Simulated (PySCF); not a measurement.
# FeO4 (-4): ligand-field states, spin distribution, part 3 of 3

PySCF 2.14.0. Atoms count from 0. The steps go on from the part before.

## Step 9: Ligand-field states: state-averaged CASSCF (avg hs) in water

Job settings and geometry (Å):

```
{"job": {"kind": "lf", "basis": {"metal": "x2c-TZVPall", "ligand": "x2c-SVPall"}, "nevpt": true, "solvent": "water", "avg": "hs"}, "charge": -4, "metal": "Fe", "open_shell": "d4"}
Fe     0.000000     0.000000     0.000000
O      0.858252     1.126913     1.126913
O      0.858252    -1.126913    -1.126913
O     -0.858252    -1.126913     1.126913
O     -0.858252     1.126913    -1.126913
```

Method: state-averaged CASSCF of the metal d shell, SC-NEVPT2 on the averaged canonical orbitals, state-interaction spin-orbit coupling.

What it wrote:

```text
basis functions 104, electrons 62, active (4e, 5o)
stage 1: DIIS on the effective Fock matrix, level shift 0.30
cycle   1  E = -1557.0907134270  dE = -1.557e+03  max|g| = 6.261e+00
cycle   2  E = -1568.4186762099  dE = -1.133e+01  max|g| = 1.575e+00
cycle   3  E = -1570.6692850798  dE = -2.251e+00  max|g| = 4.597e-01
cycle   4  E = -1570.6009669347  dE =  6.832e-02  max|g| = 2.280e-01
cycle   5  E = -1569.7415852660  dE =  8.594e-01  max|g| = 7.524e-01
cycle   6  E = -1568.5325602834  dE =  1.209e+00  max|g| = 1.370e+00
cycle   7  E = -1566.9846820520  dE =  1.548e+00  max|g| = 1.875e+00
cycle   8  E = -1567.3338370358  dE = -3.492e-01  max|g| = 1.702e+00
cycle   9  E = -1565.4364879442  dE =  1.897e+00  max|g| = 2.160e+00
cycle  10  E = -1564.9935270174  dE =  4.430e-01  max|g| = 2.526e+00
cycle  11  E = -1563.2249005998  dE =  1.769e+00  max|g| = 2.733e+00
cycle  12  E = -1563.0907934554  dE =  1.341e-01  max|g| = 2.977e+00
cycle  13  E = -1563.1229523119  dE = -3.216e-02  max|g| = 2.980e+00
cycle  14  E = -1563.1370295679  dE = -1.408e-02  max|g| = 2.975e+00
cycle  15  E = -1565.7276584175  dE = -2.591e+00  max|g| = 2.424e+00
stage 2: quasi-Newton rotations from the point of smallest gradient
cycle  17  E = -1570.7046562931  dE = -1.037e-01  max|g| = 2.710e-01
cycle  18  E = -1570.7606059087  dE = -5.595e-02  max|g| = 7.532e-02
cycle  19  E = -1570.7649020030  dE = -4.296e-03  max|g| = 1.949e-02
cycle  20  E = -1570.7653527190  dE = -4.507e-04  max|g| = 1.746e-02
cycle  21  E = -1570.7655333500  dE = -1.806e-04  max|g| = 4.404e-03
cycle  22  E = -1570.7655531486  dE = -1.980e-05  max|g| = 1.137e-03
cycle  23  E = -1570.7655580657  dE = -4.917e-06  max|g| = 8.876e-04
cycle  24  E = -1570.7655589716  dE = -9.059e-07  max|g| = 3.378e-04
cycle  25  E = -1570.7655590744  dE = -1.028e-07  max|g| = 1.083e-04
cycle  26  E = -1570.7655591064  dE = -3.195e-08  max|g| = 2.939e-05
cycle  27  E = -1570.7655591103  dE = -3.965e-09  max|g| = 9.193e-06
converged average energy = -1570.7655591103

 mult deg   label        CASSCF/cm-1   NEVPT2/cm-1
   5   1   5B2                 0.0           0.0
   1   1   1A1             21112.7        4764.8
   3   2   3E              16914.6        9305.5
   5   1   5T2              8576.6       10696.3
   5   1   5T2              8578.8       10700.6
   3   2   3E              20870.5       13813.5
   1   2   1E              25633.4       17076.1
   3   1   3A2             22763.4       18287.5
   3   1   3A2             21639.0       18835.4
   3   1   3B2             20851.1       19129.9
   3   1   3A1             22937.6       20374.9
   3   1   3B2             26931.6       23058.6
   5   1   5B1             17455.9       24310.3
   3   1   3A2             27833.8       24822.4
   1   1   1A2             31251.4       25300.3
   5   1   5A1             19422.8       26104.4
   3   1   3B1             29248.5       27213.6
   1   1   1B2             30358.0       27837.7
   1   1   1A1             32704.4       28632.5
   1   2   1E              34127.5       28632.9
   3   2   3E              28928.5       28765.8
   3   2   3E              30802.3       30020.0
   1   1   1B1             34075.1       30138.4
   3   1   3B2             34209.5       30145.4
   3   2   3E              31030.9       31664.4
   3   2   3E              33613.5       32952.4
   1   1   1A2             38694.7       35261.3
   1   1   1B2             40151.4       35344.7
   1   1   1B1             39870.8       36929.1
   1   2   1E              41353.2       37494.7
   3   2   3E              39970.8       38335.0
   1   2   1E              39717.8       38584.3
   3   1   3A2             36827.0       39440.6
   3   1   3B1             37233.1       39845.8
   1   1   1A1             42374.5       40667.0
   3   1   3B2             42226.1       41105.3
   1   1   1B2             45466.6       42019.2
   3   1   3B1             40392.0       42095.3
   3   2   3E              42471.9       42171.5
   3   1   3A2             45833.0       42198.4
   3   1   3A1             39992.3       43225.6
   3   1   3A1             42866.9       43666.7
   1   2   1E              45430.6       44220.2
   1   1   1B2             49403.7       46136.8
   3   1   3B1             49004.6       46648.1
   1   2   1E              49821.7       47053.5
   1   1   1A1             49928.8       47383.8
   3   1   3A1             49000.2       47453.6
   1   1   1A1             47805.6       48503.9
   1   1   1B1             48602.7       48825.2
   3   2   3E              47257.4       49742.1
   1   1   1B1             52831.5       50720.1
   1   1   1A1             54580.7       51416.5
   1   1   1A2             55425.9       51672.0
   3   1   3B1             61873.6       52063.5
   3   2   3E              61375.0       52238.2
   1   1   1B2             60681.0       53230.9
   1   2   1E              58416.7       53511.5
   1   1   1B1             60439.3       56253.6
   3   1   3B2             65252.2       56254.3

spin-orbit levels / cm-1
      0.00  x1  5B2 1.00
      0.44  x1  5B2 1.00
     20.25  x2  5B2 1.00
     26.89  x1  5B2 1.00
   4681.39  x1  1A1 0.97
   9291.24  x1  3E 0.95 5T2 0.04
   9291.51  x1  3E 0.96 5T2 0.04
   9292.05  x1  3E 0.97
   9303.53  x1  3E 0.96
   9316.05  x1  3E 0.97
   9363.38  x1  3E 0.92
  10527.93  x1  5T2 0.50 5T2 0.49
  10527.94  x1  5T2 0.50 5T2 0.49
  10643.32  x1  5T2 0.48 5T2 0.46 3E 0.05
  10676.49  x1  5T2 0.49 5T2 0.46 3E 0.04
  10745.23  x1  5T2 0.94 3E 0.04
  10749.25  x1  5T2 0.94 3E 0.04
  10815.06  x1  5T2 0.50 5T2 0.47
  10825.50  x1  5T2 0.49 5T2 0.47
  10901.54  x2  5T2 0.50 5T2 0.49
  13850.96  x1  3E 0.98
  13851.43  x1  3E 0.98
  13863.31  x1  3E 0.99
  13867.03  x1  3E 0.99
  13876.36  x1  3E 0.99
  13881.74  x1  3E 0.99
  16979.86  x1  1E 0.92 3A2 0.04
  16979.98  x1  1E 0.92 3A2 0.04
  18361.00  x1  3A2 0.99
  18419.05  x2  3A2 0.95 1E 0.04
```

Wall time 5.6 s (1 thread of Arm Neoverse V2, shared host); peak memory 0.5 GiB.

Warnings kept with the result: strongly covalent, metal-shell active space is small for this complex.

Key values:

```
             quantity     value
spin-orbit constant ζ  410 cm⁻¹
```

Powder susceptibility:

```
T (K)  χT (cm³ K/mol)  μ(eff)
    2           2.068    4.07
   20           2.804    4.74
  100           2.951    4.86
  300           2.964    4.87
```

## Step 10: The runs side by side

From the NEVPT2 states (cm⁻¹; the spread is that of the fitted one-electron ligand-field levels):

```
step            setting  ground state   next state  orbital spread  Racah B    ζ  μ(eff), 300 K
   3           as given           5B2  1A1 at 3522           20845      774  387           4.87
   8  basis x2c-TZVPall           5B2  1A1 at 5218           19886      752  387           4.87
   9             avg hs           5B2  1A1 at 4765           21027      791  410           4.87
```

## Step 11: What came out

This closing draws on all 3 parts.

| quantity | value |
| --- | --- |
| point group | D2d |
| rotational constants (main isotopes) | 3.94, 3.93, 3.11 GHz |
| spin-orbit constant ζ (step 3, state-averaged CASSCF in water) | 387 cm⁻¹ |
| ground multiplicity, μ(eff) at 300 K (step 3, 4 donors at 1.81 Å) | 5, 4.87 μB |
| ground multiplicity, μ(eff) at 300 K (step 8, 4 donors at 1.81 Å) | 5, 4.87 μB |
| ground multiplicity, μ(eff) at 300 K (step 9, 4 donors at 1.81 Å) | 5, 4.87 μB |

**Reading.** The optimisation took 21 steps and gained 0.228 eV; among the close pairs (by a distance rule), Fe0–O4 changed most, from 1.834 to 1.813 Å. No frequency check was run at this level, so the end point may be a saddle. In step 3, χT goes from 2.07 at 2 K to 2.97 cm³ K/mol at 300 K, as higher levels fill or mix in. The spread of the ligand-field levels runs from 19886 cm⁻¹ (basis x2c-TZVPall) to 21027 cm⁻¹ (avg hs); μ(eff) at 300 K: 4.87 μB. The bonding is strongly covalent, and an active space of the metal's shell alone is small for it, so these values are rough.
